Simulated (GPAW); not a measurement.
Runs of GPAW 26.7.0 on Fe3Si. The structure is tetragonal, space group P4/mmm (No. 123). Conventional cell: a = 2.836 Å, b = 2.836 Å, c = 5.507 Å, α = 90.00°, β = 90.00°, γ = 90.00°. Fe (site symmetry 4mm) is surrounded by 4 Si at 2.41 Å and 5 Fe at 2.46 to 2.67 Å. Fe (site symmetry 4/mmm) has 8 Fe at 2.46 Å and 2 Si at 2.75 Å as nearest neighbours. Around Si (site symmetry 4/mmm) lie 10 Fe at 2.41 to 2.75 Å. Measurements of this composition are mostly on another form, of space group No. 225.

```tsv
level	potentials or basis	U	k mesh	pressure (GPa)	moment (μB)	largest force (eV/Å)
PBEsol+U	PAW data sets generated in the run's folder for this functional, pw	Fe d U = 2 eV	7 × 7 × 4	(d)	6.79	0.24
LDA	the program's PAW data sets (release 1.2.1) made for this functional, pw	-	8 × 8 × 4	-15.9	4.54	0.15
PBEsol+U	PAW data sets generated in the run's folder for this functional, pw	Fe d U = 4 eV	7 × 7 × 4	22.0	(a)	0.03
PBEsol	PAW data sets generated in the run's folder for this functional, pw	-	7 × 7 × 4	-5.9	(c)	0.05
PBEsol+U	PAW data sets generated in the run's folder for this functional, pw	Fe d U = 3 eV	7 × 7 × 4	(b)	7.69	0.19
```

Alike in all rows: task band structure; spin collinear, ferromagnetic start; cell as given; cutoff (eV) 600; smearing fermi-dirac 0.05 eV.

Fill in the values left out.

(a) 8.21; (b) 15.1; (c) 5.01; (d) 5.9.

Caveats: the U is typed as a test and isn't derived for this compound (some runs).

Not every run made on this cell is shown here.

Wall-clock times with 4 atoms in the input: LDA band structure, 3.4 min on one thread of Arm Neoverse V2; PBEsol band structure, 4 min on one thread of Arm Neoverse V1; PBEsol+U band structure (3 runs), 4.1 to 4.7 min each on one thread of Arm Neoverse V1. Each time covers all that its run computed. The hosts were shared, so the times are rough.
